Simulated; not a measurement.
# AsH₄ (quartet): inputs that go wrong

2 inputs are run for AsH₄ (quartet) as typed; the log has to tell whether the result can be used and what must change.

Method: the settings change from run to run; program: unnamed code, Gaussian basis.

25 further runs of the same task are left out: 2 for a known fault of the program, 6 that didn't finish, 17 set aside as unsound or not needed. Runs told in other sessions of the task aren't counted.

## (1) What is computed

The geometry is a PBE0/def2-TZVPD stationary point (not a proven minimum) of the parent state, kept for this charge and spin. No spin-orbit coupling is included. The filled d shell of As may be among the frozen orbitals whatever the setting's name suggests.

5 atoms, charge 0, spin multiplicity 4.

Atoms are counted from 1 here; the program's logs count them from 0.

Bond lengths: As1–H2 1.669 Å, As1–H3 1.669 Å, As1–H4 1.669 Å, As1–H5 1.669 Å. Angles: H2–As1–H3 93.8°, H2–As1–H4 93.8°, H2–As1–H5 150.3°, H3–As1–H4 150.3°, H3–As1–H5 93.8°, H4–As1–H5 93.8°.

## (2) Attempt 1

Input file in.yaml:

```yaml
crystal:
  periodic: [false, false, false]
  atoms:
    - {symbol: As, position_ang: [0.000000, 0.000000, 0.000000]}
    - {symbol: H, position_ang: [0.270354, 0.980803, 1.322816]}
    - {symbol: H, position_ang: [-0.957546, -1.069929, 0.850450]}
    - {symbol: H, position_ang: [0.157024, 1.248386, -1.096259]}
    - {symbol: H, position_ang: [0.530168, -1.159260, -1.077008]}
basis:
  gaussian: {orbitals: cc-pVDZ}
magnetization: {spin_polarized: false, initial_magnetization: 3}
correlation: {method: mrci, electrons: outside_noble_gas}
scf: {omitted_lower_state_checks: [cluster_reference]}
output: {forces: true}
```

Run with:

```sh
dft run in.yaml --threads 1 --pin off --events-out ev --progress --plain --max-ram 2393MiB
```

The program printed:

```text
Error: YAML parse error: error: line 12 column 23: unknown variant `mrci`, expected one of mp2, rpa, ccsd, ccsd_t, bccd, bccd_t, ccsdt, ccsdt_q, ccsdt_q_b, ccsdtq, fci, sc_nevpt2, fic_nevpt4_sd, fic_mrcisd_q, fic_mrcisd_q_relaxed
  --> <input>:12:23
   |
10 |   gaussian: {orbitals: cc-pVDZ}
11 | magnetization: {spin_polarized: false, initial_magnetization: 3}
12 | correlation: {method: mrci, electrons: outside_noble_gas}
   |                       ^ unknown variant `mrci`, expected one of mp2, rpa, ccsd, ccsd_t, bccd, bccd_t, ccsdt, ccsdt_q, ccsdt_q_b, ccsdtq, fci, sc_nevpt2, fic_nevpt4_sd, fic_mrcisd_q, fic_mrcisd_q_relaxed
13 | scf: {omitted_lower_state_checks: [cluster_reference]}
14 | output: {forces: true}
   |
```

Wall time 0.03 s (1 thread of Arm Neoverse V1, shared host).

Diagnosis: The run was refused. The method's name isn't one that the program knows. To mend it, name one from the list in the message.

## (3) Attempt 2

Input file in.yaml:

```yaml
crystal:
  periodic: [false, false, false]
  atoms:
    - {symbol: As, position_ang: [0.000000, 0.000000, 0.000000]}
    - {symbol: H, position_ang: [0.270354, 0.980803, 1.322816]}
    - {symbol: H, position_ang: [-0.957546, -1.069929, 0.850450]}
    - {symbol: H, position_ang: [0.157024, 1.248386, -1.096259]}
    - {symbol: H, position_ang: [0.530168, -1.159260, -1.077008]}
basis:
  gaussian: {orbitals: 6-31G}
magnetization: {spin_polarized: false, initial_magnetization: 3}
correlation: {method: dmrg, electrons: all}
output: {forces: true}
```

Launched as before.

The program printed:

```text
Error: YAML parse error: error: line 12 column 23: unknown variant `dmrg`, expected one of mp2, rpa, ccsd, ccsd_t, bccd, bccd_t, ccsdt, ccsdt_q, ccsdt_q_b, ccsdtq, fci, sc_nevpt2, fic_nevpt4_sd, fic_mrcisd_q, fic_mrcisd_q_relaxed
  --> <input>:12:23
   |
10 |   gaussian: {orbitals: 6-31G}
11 | magnetization: {spin_polarized: false, initial_magnetization: 3}
12 | correlation: {method: dmrg, electrons: all}
   |                       ^ unknown variant `dmrg`, expected one of mp2, rpa, ccsd, ccsd_t, bccd, bccd_t, ccsdt, ccsdt_q, ccsdt_q_b, ccsdtq, fci, sc_nevpt2, fic_nevpt4_sd, fic_mrcisd_q, fic_mrcisd_q_relaxed
13 | output: {forces: true}
   |
```

It took 0.03 s on 1 thread of Arm Neoverse V1, shared host.

What is wrong: The run was refused. The method's name isn't one that the program knows. To mend it, name one from the list in the message.

## (4) How the runs ended

```
attempt           level    ended                                               cause    time
      1  'mrci'/cc-pVDZ  refused  the method's name isn't one that the program knows  0.03 s
      2    'dmrg'/6-31G  refused  the method's name isn't one that the program knows  0.03 s
```

2 refused.
